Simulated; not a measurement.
# C₂H₂B₂: geometry and frequencies at several levels

Aim: geometry and frequencies at several levels, for C₂H₂B₂, with the cost of each level.

Method: the levels named in each step.

### Step 1. Starting point

Bond lengths: B1–C2 1.489 Å, B1–C3 1.488 Å, C2–C3 1.545 Å, C2–B4 1.489 Å, C3–B4 1.488 Å, B1–H5 1.150 Å, B4–H6 1.150 Å. Angles: B1–C2–C3 58.7°, B1–C2–B4 117.5°, C3–C2–B4 58.7°, C2–B1–C3 62.5°, C2–B1–H5 148.8°, C3–B1–H5 148.7°, B1–C3–C2 58.7°, B1–C3–B4 117.5°, C2–C3–B4 58.7°, C2–B4–C3 62.5°, C2–B4–H6 148.8°, C3–B4–H6 148.7°.

As a file:

```xyz
6

B    -1.2139   -0.0156   -0.3805
C    -0.2310   -0.0036    0.7373
C     0.2310    0.0036   -0.7373
B     1.2139    0.0156    0.3804
H    -2.3110   -0.0298   -0.7249
H     2.3114    0.0298    0.7238
```

### Step 2. A rough first relaxation, PBE-D4/def2-SVP

Input file input.yaml:

```yaml
crystal:
  periodic: [false, false, false]
  atoms:
    - { symbol: B, position_ang: [-1.21391, -0.01559, -0.38048] }
    - { symbol: C, position_ang: [-0.23101, -0.00356, 0.73731] }
    - { symbol: C, position_ang: [0.23103, 0.00356, -0.73731] }
    - { symbol: B, position_ang: [1.21394, 0.01559, 0.38038] }
    - { symbol: H, position_ang: [-2.31102, -0.02981, -0.72487] }
    - { symbol: H, position_ang: [2.31137, 0.02982, 0.72375] }
basis:
  gaussian: { orbitals: def2-SVP }
hamiltonian:
  xc: pbe
  dispersion: d4
relax:
  f_tol: 0.03
  max_steps: 200
```

Launch:

```sh
dft run input.yaml --threads 2 --pin off --max-ram 5120MiB --backend cpu --events-out ev --progress --plain --runs-dir out
```

Standard output, shortened:

```text
Warning: RAYON_NUM_THREADS=2 ignored (pool sized by the plan → 2); use --threads N
[...]
Functional definition: PBE
[...]
740 factors; their error is unknown
[...]
mean field -3447.88521062 eV, -126.7074444297 hartree, gradient 1.8e-6 eV, S^2 0.000000; 0 other end points of the search recorded, 0 dependent functions left out
[...]
reference -3447.88524190 eV, -126.7074455791 hartree; 12, 12 occupied and 54, 54 virtual orbitals, 740 factors
relax step   1: F+E_penalty+E_count = -3447.98345927 eV  Δ(F+E_penalty+E_count) = +0.000e0 eV  max|allowed force component| = 1.303e0 eV/Å  Δτ_max = 0.0000 Å  (25 SCF iters, accepted)
[...]
relax step   3: F+E_penalty+E_count = -3448.05715663 eV  Δ(F+E_penalty+E_count) = -7.426e-3 eV  max|allowed force component| = 1.335e-1 eV/Å  Δτ_max = 0.0182 Å  (27 SCF iters, accepted)
[...]
relax step   4: F+E_penalty+E_count = -3448.05765492 eV  Δ(F+E_penalty+E_count) = -4.983e-4 eV  max|allowed force component| = 1.392e-2 eV/Å  Δτ_max = 0.0041 Å  (29 SCF iters, accepted)
740 factors; their error is unknown
mean field -3447.95984007 eV, -126.7101870113 hartree, gradient 2.0e-5 eV, S^2 0.000000; 1 other end points of the search recorded, 0 dependent functions left out
[...]
reference -3447.95987164 eV, -126.7101881715 hartree; 12, 12 occupied and 54, 54 virtual orbitals, 740 factors
Total energy: -3448.05768649 eV, -126.7137828010 hartree
Atom 0 at    -1.226036    -0.015798    -0.384445 Å, force     0.007699     0.000054     0.002294 eV/Å
Atom 1 at    -0.227068    -0.003508     0.724704 Å, force    -0.004360    -0.000029     0.013920 eV/Å
Atom 2 at     0.227201     0.003492    -0.725109 Å, force     0.004322     0.000105    -0.013766 eV/Å
Atom 3 at     1.226165     0.015804     0.384053 Å, force    -0.007644    -0.000136    -0.002516 eV/Å
Atom 4 at    -2.370098    -0.030537    -0.743001 Å, force    -0.006234    -0.000075    -0.001916 eV/Å
Atom 5 at     2.370236     0.030557     0.742578 Å, force     0.006217     0.000081     0.001984 eV/Å
Dipole moment:    -0.000002     0.000002     0.000006 e Å
```

It took 1.9 s on 2 threads of Intel Xeon 6975P-C (Granite Rapids), shared host; peak memory 0.12 GiB.

Step by step:

```csv
step,energy from step 1 (eV),largest force component (eV/Å)
1,0.0000,1.3033
2,-0.0663,0.3441
3,-0.0737,0.1335
4,-0.0742,0.0139
```

Step 1 is the start.

Before: Bond lengths: B1–C2 1.489 Å, B1–C3 1.488 Å, C2–C3 1.545 Å, C2–B4 1.489 Å, C3–B4 1.488 Å, B1–H5 1.150 Å, B4–H6 1.150 Å. Angles: B1–C2–C3 58.7°, B1–C2–B4 117.5°, C3–C2–B4 58.7°, C2–B1–C3 62.5°, C2–B1–H5 148.8°, C3–B1–H5 148.7°, B1–C3–C2 58.7°, B1–C3–B4 117.5°, C2–C3–B4 58.7°, C2–B4–C3 62.5°, C2–B4–H6 148.8°, C3–B4–H6 148.7°.

After: Bond lengths: B1–C2 1.493 Å, B1–C3 1.493 Å, C2–C3 1.519 Å, C2–B4 1.493 Å, C3–B4 1.493 Å, B1–H5 1.199 Å, B4–H6 1.199 Å. Angles: B1–C2–C3 59.4°, B1–C2–B4 118.8°, C3–C2–B4 59.4°, C2–B1–C3 61.2°, C2–B1–H5 149.4°, C3–B1–H5 149.4°, B1–C3–C2 59.4°, B1–C3–B4 118.8°, C2–C3–B4 59.4°, C2–B4–C3 61.2°, C2–B4–H6 149.4°, C3–B4–H6 149.4°.

### Step 3. Relaxation, HF/STO-3G

Input file input.yaml:

```yaml
crystal:
  periodic: [false, false, false]
  atoms:
    - { symbol: B, position_ang: [-1.22603619, -0.01579825, -0.38444483] }
    - { symbol: C, position_ang: [-0.22706754, -0.00350848, 0.72470392] }
    - { symbol: C, position_ang: [0.22720065, 0.00349175, -0.72510932] }
    - { symbol: B, position_ang: [1.22616495, 0.01580444, 0.38405311] }
    - { symbol: H, position_ang: [-2.3700983, -0.03053662, -0.74300107] }
    - { symbol: H, position_ang: [2.37023643, 0.03055717, 0.7425782] }
basis:
  gaussian: { orbitals: STO-3G }
hamiltonian:
  xc: hf
relax:
  f_tol: 0.002
  max_steps: 150
```

Launch:

```sh
dft run input.yaml --threads 2 --pin off --max-ram 5120MiB --backend cpu --events-out ev --progress --plain --runs-dir out
```

Standard output, shortened:

```text
Warning: RAYON_NUM_THREADS=2 ignored (pool sized by the plan → 2); use --threads N
[...]
Functional definition: HF
[...]
327 factors; integrals over basis functions are off by at most 2.6e-5 eV
[...]
mean field -3388.90187278 eV, -124.5398467444 hartree, gradient 2.4e-5 eV, S^2 0.000000; 0 other end points of the search recorded, 0 dependent functions left out
[...]
reference -3388.90187278 eV, -124.5398467444 hartree; 12, 12 occupied and 10, 10 virtual orbitals, 327 factors
relax step   1: F+E_penalty+E_count = -3388.90187278 eV  Δ(F+E_penalty+E_count) = +0.000e0 eV  max|allowed force component| = 1.619e0 eV/Å  Δτ_max = 0.0000 Å  (29 SCF iters, accepted)
[...]
relax step   5: F+E_penalty+E_count = -3389.05982000 eV  Δ(F+E_penalty+E_count) = +2.320e-4 eV  max|allowed force component| = 1.382e-1 eV/Å  Δτ_max = 0.0017 Å  (26 SCF iters, rejected (line search))
[...]
327 factors; integrals over basis functions are off by at most 2.5e-5 eV
[...]
mean field -3389.06007749 eV, -124.5456606603 hartree, gradient 2.6e-5 eV, S^2 0.000000; 1 other end points of the search recorded, 0 dependent functions left out
[...]
reference -3389.06007749 eV, -124.5456606603 hartree; 12, 12 occupied and 10, 10 virtual orbitals, 327 factors
Total energy: -3389.06007749 eV, -124.5456606603 hartree
Atom 0 at    -1.197997    -0.015451    -0.375666 Å, force     0.000062     0.000253     0.000016 eV/Å
Atom 1 at    -0.225630    -0.003452     0.720114 Å, force    -0.000004    -0.000189     0.000021 eV/Å
Atom 2 at     0.225763     0.003504    -0.720524 Å, force     0.000002    -0.000189     0.000002 eV/Å
Atom 3 at     1.198130     0.015428     0.375259 Å, force    -0.000066     0.000251    -0.000024 eV/Å
Atom 4 at    -2.294137    -0.029578    -0.719185 Å, force    -0.000072    -0.000064    -0.000030 eV/Å
Atom 5 at     2.294270     0.029558     0.718782 Å, force     0.000078    -0.000062     0.000016 eV/Å
Dipole moment:    -0.000000    -0.000014     0.000001 e Å
```

Wall time 1 s (2 threads of Intel Xeon 6975P-C (Granite Rapids), shared host); peak memory 0.095 GiB.

Step by step:

```
step  energy from step 1 (eV)  largest force component (eV/Å)
   1                   0.0000                          1.6191
   2                  -0.1567                          0.2900
   3                  -0.1580                          0.0805
   4                  -0.1582                          0.0276
   5                  -0.1579                          0.1382
   6                  -0.1582                          0.0003
```

Step 1 is the start. Step 5 was tried and not accepted.

Before: Bond lengths: B1–C2 1.493 Å, B1–C3 1.493 Å, C2–C3 1.519 Å, C2–B4 1.493 Å, C3–B4 1.493 Å, B1–H5 1.199 Å, B4–H6 1.199 Å. Angles: B1–C2–C3 59.4°, B1–C2–B4 118.8°, C3–C2–B4 59.4°, C2–B1–C3 61.2°, C2–B1–H5 149.4°, C3–B1–H5 149.4°, B1–C3–C2 59.4°, B1–C3–B4 118.8°, C2–C3–B4 59.4°, C2–B4–C3 61.2°, C2–B4–H6 149.4°, C3–B4–H6 149.4°.

After: Bond lengths: B1–C2 1.465 Å, B1–C3 1.465 Å, C2–C3 1.510 Å, C2–B4 1.465 Å, C3–B4 1.465 Å, B1–H5 1.149 Å, B4–H6 1.149 Å. Angles: B1–C2–C3 59.0°, B1–C2–B4 118.0°, C3–C2–B4 59.0°, C2–B1–C3 62.0°, C2–B1–H5 149.0°, C3–B1–H5 149.0°, B1–C3–C2 59.0°, B1–C3–B4 118.0°, C2–C3–B4 59.0°, C2–B4–C3 62.0°, C2–B4–H6 149.0°, C3–B4–H6 149.0°.

### Step 4. Frequencies, HF/STO-3G

Input file input.yaml:

```yaml
crystal:
  periodic: [false, false, false]
  atoms:
    - { symbol: B, position_ang: [-1.19799659, -0.01545109, -0.37566585] }
    - { symbol: C, position_ang: [-0.22562989, -0.0034519, 0.72011422] }
    - { symbol: C, position_ang: [0.2257635, 0.00350404, -0.72052404] }
    - { symbol: B, position_ang: [1.19813047, 0.01542839, 0.37525892] }
    - { symbol: H, position_ang: [-2.29413735, -0.02957773, -0.7191849] }
    - { symbol: H, position_ang: [2.29426986, 0.02955829, 0.71878165] }
basis:
  gaussian: { orbitals: STO-3G }
hamiltonian:
  xc: hf
phonons: {}
```

Launch:

```sh
dft run input.yaml --threads 2 --pin off --max-ram 5120MiB --backend cpu --events-out ev --progress --plain --runs-dir out
```

Standard output, shortened:

```text
Warning: RAYON_NUM_THREADS=2 ignored (pool sized by the plan → 2); use --threads N
[...]
[... 1 set-up line as earlier in the session ...]
[...]
327 factors; integrals over basis functions are off by at most 2.6e-5 eV
[...]
mean field -3389.06004096 eV, -124.5456593178 hartree, gradient 2.3e-5 eV, S^2 0.000000; 0 other end points of the search recorded, 0 dependent functions left out
[...]
reference -3389.06004096 eV, -124.5456593178 hartree; 12, 12 occupied and 10, 10 virtual orbitals, 327 factors
[...]
327 factors; integrals over basis functions are off by at most 2.6e-5 eV
[...]
mean field -3389.05973498 eV, -124.5456480735 hartree, gradient 2.8e-6 eV, S^2 0.000000; 0 other end points of the search recorded, 0 dependent functions left out
[...]
reference -3389.05973498 eV, -124.5456480735 hartree; 12, 12 occupied and 10, 10 virtual orbitals, 327 factors
[...]
327 factors; integrals over basis functions are off by at most 2.6e-5 eV
[...]
reference -3389.06002074 eV, -124.5456585747 hartree; 12, 12 occupied and 10, 10 virtual orbitals, 327 factors
Total energy: -3389.06004096 eV, -124.5456593178 hartree
Atom 0 at    -1.197997    -0.015451    -0.375666 Å, force     0.000066     0.000253     0.000022 eV/Å
Atom 1 at    -0.225630    -0.003452     0.720114 Å, force    -0.000001    -0.000189    -0.000006 eV/Å
Atom 2 at     0.225764     0.003504    -0.720524 Å, force     0.000006    -0.000189     0.000006 eV/Å
Atom 3 at     1.198130     0.015428     0.375259 Å, force    -0.000072     0.000251    -0.000022 eV/Å
Atom 4 at    -2.294137    -0.029578    -0.719185 Å, force    -0.000075    -0.000064    -0.000022 eV/Å
Atom 5 at     2.294270     0.029558     0.718782 Å, force     0.000077    -0.000062     0.000022 eV/Å
Dipole moment:     0.000000    -0.000014    -0.000000 e Å
Vibrations: 363.38 566.67 886.33 895.10 918.09 1017.28 1043.98 1463.15 1469.47 1621.02 3372.86 3373.46 cm⁻¹, zero-point energy 1.053295 eV
```

Wall time 3.4 s (2 threads of Intel Xeon 6975P-C (Granite Rapids), shared host); peak memory 0.077 GiB.

Harmonic frequencies (cm⁻¹; negative: imaginary): 363, 567, 886, 895, 918, 1017, 1044, 1463, 1469, 1621, 3373, 3373.

### Step 5. Relaxation, HF/6-31G*

Input file input.yaml:

```yaml
crystal:
  periodic: [false, false, false]
  atoms:
    - { symbol: B, position_ang: [-1.22603619, -0.01579825, -0.38444483] }
    - { symbol: C, position_ang: [-0.22706754, -0.00350848, 0.72470392] }
    - { symbol: C, position_ang: [0.22720065, 0.00349175, -0.72510932] }
    - { symbol: B, position_ang: [1.22616495, 0.01580444, 0.38405311] }
    - { symbol: H, position_ang: [-2.3700983, -0.03053662, -0.74300107] }
    - { symbol: H, position_ang: [2.37023643, 0.03055717, 0.7425782] }
basis:
  gaussian: { orbitals: "6-31G*" }
hamiltonian:
  xc: hf
relax:
  f_tol: 0.002
  max_steps: 150
```

Launch:

```sh
dft run input.yaml --threads 2 --pin off --max-ram 5120MiB --backend cpu --events-out ev --progress --plain --runs-dir out
```

Standard output, shortened:

```text
Warning: RAYON_NUM_THREADS=2 ignored (pool sized by the plan → 2); use --threads N
[...]
[... 1 set-up line as earlier in the session ...]
[...]
725 factors; integrals over basis functions are off by at most 3.0e-4 eV
[...]
mean field -3432.78942984 eV, -126.1526847184 hartree, gradient 3.8e-5 eV, S^2 0.000000; 0 other end points of the search recorded, 0 dependent functions left out
[...]
reference -3432.78942984 eV, -126.1526847184 hartree; 12, 12 occupied and 52, 52 virtual orbitals, 725 factors
relax step   1: F+E_penalty+E_count = -3432.78942984 eV  Δ(F+E_penalty+E_count) = +0.000e0 eV  max|allowed force component| = 1.501e0 eV/Å  Δτ_max = 0.0000 Å  (26 SCF iters, accepted)
[...]
relax step   4: F+E_penalty+E_count = -3432.86361345 eV  Δ(F+E_penalty+E_count) = -1.521e-4 eV  max|allowed force component| = 3.093e-3 eV/Å  Δτ_max = 0.0022 Å  (25 SCF iters, accepted)
[...]
725 factors; integrals over basis functions are off by at most 2.6e-4 eV
mean field -3432.86361371 eV, -126.1554109253 hartree, gradient 1.1e-5 eV, S^2 0.000000; 1 other end points of the search recorded, 0 dependent functions left out
[...]
reference -3432.86361371 eV, -126.1554109253 hartree; 12, 12 occupied and 52, 52 virtual orbitals, 725 factors
Total energy: -3432.86361371 eV, -126.1554109253 hartree
Atom 0 at    -1.214722    -0.015632    -0.380906 Å, force     0.000029    -0.000428    -0.000017 eV/Å
Atom 1 at    -0.219680    -0.003433     0.701127 Å, force     0.000006     0.000342    -0.000032 eV/Å
Atom 2 at     0.219815     0.003339    -0.701535 Å, force    -0.000025     0.000342     0.000066 eV/Å
Atom 3 at     1.214854     0.015679     0.380501 Å, force    -0.000004    -0.000429    -0.000027 eV/Å
Atom 4 at    -2.333346    -0.030045    -0.731475 Å, force     0.000026     0.000087     0.000014 eV/Å
Atom 5 at     2.333479     0.030102     0.731067 Å, force    -0.000032     0.000086    -0.000004 eV/Å
Dipole moment:    -0.000001     0.000030     0.000002 e Å
```

It took 2.2 s on 2 threads of Intel Xeon 6975P-C (Granite Rapids), shared host; peak memory 0.12 GiB.

The steps of the relaxation:

| step | energy from step 1 (eV) | largest force component (eV/Å) |
| --- | --- | --- |
| 1 | 0.0000 | 1.5011 |
| 2 | -0.0594 | 0.8515 |
| 3 | -0.0740 | 0.0419 |
| 4 | -0.0742 | 0.0031 |
| 5 | -0.0742 | 0.0004 |

Step 1 is the start.

Before: Bond lengths: B1–C2 1.493 Å, B1–C3 1.493 Å, C2–C3 1.519 Å, C2–B4 1.493 Å, C3–B4 1.493 Å, B1–H5 1.199 Å, B4–H6 1.199 Å. Angles: B1–C2–C3 59.4°, B1–C2–B4 118.8°, C3–C2–B4 59.4°, C2–B1–C3 61.2°, C2–B1–H5 149.4°, C3–B1–H5 149.4°, B1–C3–C2 59.4°, B1–C3–B4 118.8°, C2–C3–B4 59.4°, C2–B4–C3 61.2°, C2–B4–H6 149.4°, C3–B4–H6 149.4°.

After: Bond lengths: B1–C2 1.470 Å, B1–C3 1.470 Å, C2–C3 1.470 Å, C2–B4 1.470 Å, C3–B4 1.470 Å, B1–H5 1.172 Å, B4–H6 1.172 Å. Angles: B1–C2–C3 60.0°, B1–C2–B4 120.0°, C3–C2–B4 60.0°, C2–B1–C3 60.0°, C2–B1–H5 150.0°, C3–B1–H5 150.0°, B1–C3–C2 60.0°, B1–C3–B4 120.0°, C2–C3–B4 60.0°, C2–B4–C3 60.0°, C2–B4–H6 150.0°, C3–B4–H6 150.0°.

### Step 6. Frequencies, HF/6-31G*

Input file input.yaml:

```yaml
crystal:
  periodic: [false, false, false]
  atoms:
    - { symbol: B, position_ang: [-1.21472157, -0.01563174, -0.38090571] }
    - { symbol: C, position_ang: [-0.21967971, -0.00343326, 0.70112703] }
    - { symbol: C, position_ang: [0.21981456, 0.00333932, -0.70153481] }
    - { symbol: B, position_ang: [1.21485372, 0.01567895, 0.38050145] }
    - { symbol: H, position_ang: [-2.33334613, -0.03004493, -0.73147501] }
    - { symbol: H, position_ang: [2.33347912, 0.03010167, 0.73106706] }
basis:
  gaussian: { orbitals: "6-31G*" }
hamiltonian:
  xc: hf
phonons: {}
```

Launch:

```sh
dft run input.yaml --threads 2 --pin off --max-ram 5120MiB --backend cpu --events-out ev --progress --plain --runs-dir out
```

Standard output, shortened:

```text
Warning: RAYON_NUM_THREADS=2 ignored (pool sized by the plan → 2); use --threads N
[...]
[... 1 set-up line as earlier in the session ...]
[...]
725 factors; integrals over basis functions are off by at most 2.6e-4 eV
[...]
mean field -3432.86361364 eV, -126.1554109227 hartree, gradient 3.7e-5 eV, S^2 0.000000; 0 other end points of the search recorded, 0 dependent functions left out
[...]
reference -3432.86361364 eV, -126.1554109227 hartree; 12, 12 occupied and 52, 52 virtual orbitals, 725 factors
[...]
725 factors; integrals over basis functions are off by at most 2.6e-4 eV
[...]
mean field -3432.86335437 eV, -126.1554013948 hartree, gradient 8.5e-7 eV, S^2 0.000000; 0 other end points of the search recorded, 0 dependent functions left out
[...]
reference -3432.86335437 eV, -126.1554013948 hartree; 12, 12 occupied and 52, 52 virtual orbitals, 725 factors
[...]
725 factors; integrals over basis functions are off by at most 2.6e-4 eV
[...]
mean field -3432.86360681 eV, -126.1554106717 hartree, gradient 1.3e-6 eV, S^2 0.000000; 0 other end points of the search recorded, 0 dependent functions left out
[...]
reference -3432.86360681 eV, -126.1554106717 hartree; 12, 12 occupied and 52, 52 virtual orbitals, 725 factors
Total energy: -3432.86361364 eV, -126.1554109227 hartree
Atom 0 at    -1.214722    -0.015632    -0.380906 Å, force     0.000020    -0.000429     0.000004 eV/Å
Atom 1 at    -0.219680    -0.003433     0.701127 Å, force     0.000011     0.000342    -0.000048 eV/Å
Atom 2 at     0.219815     0.003339    -0.701535 Å, force    -0.000020     0.000342     0.000048 eV/Å
Atom 3 at     1.214854     0.015679     0.380501 Å, force    -0.000009    -0.000429    -0.000005 eV/Å
Atom 4 at    -2.333346    -0.030045    -0.731475 Å, force     0.000029     0.000088     0.000009 eV/Å
Atom 5 at     2.333479     0.030102     0.731067 Å, force    -0.000031     0.000087    -0.000009 eV/Å
Dipole moment:    -0.000000     0.000030     0.000000 e Å
Vibrations: 368.05 658.32 815.28 835.49 921.45 922.45 969.54 1313.27 1346.95 1539.57 2927.42 2934.31 cm⁻¹, zero-point energy 0.964108 eV
```

Run time: 3.7 s. Hardware: 2 threads of Intel Xeon 6975P-C (Granite Rapids), shared host; peak memory 0.11 GiB.

Harmonic frequencies (cm⁻¹; negative: imaginary): 368, 658, 815, 835, 921, 922, 970, 1313, 1347, 1540, 2927, 2934.

### Step 7. Relaxation, LDA/def2-SVP

Input file input.yaml:

```yaml
crystal:
  periodic: [false, false, false]
  atoms:
    - { symbol: B, position_ang: [-1.22603619, -0.01579825, -0.38444483] }
    - { symbol: C, position_ang: [-0.22706754, -0.00350848, 0.72470392] }
    - { symbol: C, position_ang: [0.22720065, 0.00349175, -0.72510932] }
    - { symbol: B, position_ang: [1.22616495, 0.01580444, 0.38405311] }
    - { symbol: H, position_ang: [-2.3700983, -0.03053662, -0.74300107] }
    - { symbol: H, position_ang: [2.37023643, 0.03055717, 0.7425782] }
basis:
  gaussian: { orbitals: def2-SVP }
hamiltonian:
  xc: lda
relax:
  f_tol: 0.002
  max_steps: 150
```

Launch:

```sh
dft run input.yaml --threads 2 --pin off --max-ram 5120MiB --backend cpu --events-out ev --progress --plain --runs-dir out
```

Standard output, shortened:

```text
Warning: RAYON_NUM_THREADS=2 ignored (pool sized by the plan → 2); use --threads N
[...]
Functional definition: SPW92
[...]
740 factors; their error is unknown
[...]
mean field -3417.92460505 eV, -125.6064124832 hartree, gradient 4.0e-6 eV, S^2 0.000000; 0 other end points of the search recorded, 0 dependent functions left out
[...]
reference -3417.92463501 eV, -125.6064135842 hartree; 12, 12 occupied and 54, 54 virtual orbitals, 740 factors
relax step   1: F+E_penalty+E_count = -3417.92460505 eV  Δ(F+E_penalty+E_count) = +0.000e0 eV  max|allowed force component| = 7.275e-1 eV/Å  Δτ_max = 0.0000 Å  (28 SCF iters, accepted)
[...]
relax step   3: F+E_penalty+E_count = -3417.93784130 eV  Δ(F+E_penalty+E_count) = -4.753e-3 eV  max|allowed force component| = 2.658e-2 eV/Å  Δτ_max = 0.0103 Å  (29 SCF iters, accepted)
[...]
relax step   4: F+E_penalty+E_count = -3417.93785324 eV  Δ(F+E_penalty+E_count) = -1.194e-5 eV  max|allowed force component| = 1.377e-3 eV/Å  Δτ_max = 0.0003 Å  (20 SCF iters, accepted)
740 factors; their error is unknown
mean field -3417.93785324 eV, -125.6068993449 hartree, gradient 4.7e-5 eV, S^2 0.000000; 1 other end points of the search recorded, 0 dependent functions left out
[...]
reference -3417.93788330 eV, -125.6069004496 hartree; 12, 12 occupied and 54, 54 virtual orbitals, 740 factors
Total energy: -3417.93788330 eV, -125.6069004496 hartree
Atom 0 at    -1.224109    -0.015796    -0.383848 Å, force    -0.001374     0.000317    -0.000449 eV/Å
Atom 1 at    -0.222509    -0.003385     0.710153 Å, force     0.000112    -0.000261    -0.000346 eV/Å
Atom 2 at     0.222641     0.003475    -0.710559 Å, force    -0.000113    -0.000264     0.000372 eV/Å
Atom 3 at     1.224242     0.015757     0.383444 Å, force     0.001377     0.000353     0.000413 eV/Å
Atom 4 at    -2.372648    -0.030600    -0.743793 Å, force     0.000298    -0.000069     0.000099 eV/Å
Atom 5 at     2.372782     0.030559     0.743383 Å, force    -0.000299    -0.000076    -0.000088 eV/Å
Dipole moment:    -0.000000    -0.000018     0.000001 e Å
```

Wall time 1.3 s (2 threads of Intel Xeon 6975P-C (Granite Rapids), shared host); peak memory 0.12 GiB.

Step by step:

| step | energy from step 1 (eV) | largest force component (eV/Å) |
| --- | --- | --- |
| 1 | 0.0000 | 0.7275 |
| 2 | -0.0085 | 0.4526 |
| 3 | -0.0132 | 0.0266 |
| 4 | -0.0132 | 0.0014 |

Step 1 is the start.

Before: Bond lengths: B1–C2 1.493 Å, B1–C3 1.493 Å, C2–C3 1.519 Å, C2–B4 1.493 Å, C3–B4 1.493 Å, B1–H5 1.199 Å, B4–H6 1.199 Å. Angles: B1–C2–C3 59.4°, B1–C2–B4 118.8°, C3–C2–B4 59.4°, C2–B1–C3 61.2°, C2–B1–H5 149.4°, C3–B1–H5 149.4°, B1–C3–C2 59.4°, B1–C3–B4 118.8°, C2–C3–B4 59.4°, C2–B4–C3 61.2°, C2–B4–H6 149.4°, C3–B4–H6 149.4°.

After: Bond lengths: B1–C2 1.483 Å, B1–C3 1.483 Å, C2–C3 1.489 Å, C2–B4 1.483 Å, C3–B4 1.483 Å, B1–H5 1.204 Å, B4–H6 1.204 Å. Angles: B1–C2–C3 59.9°, B1–C2–B4 119.8°, C3–C2–B4 59.9°, C2–B1–C3 60.2°, C2–B1–H5 149.9°, C3–B1–H5 149.9°, B1–C3–C2 59.9°, B1–C3–B4 119.8°, C2–C3–B4 59.9°, C2–B4–C3 60.2°, C2–B4–H6 149.9°, C3–B4–H6 149.9°.

(Part 1 of 2 ends here.)
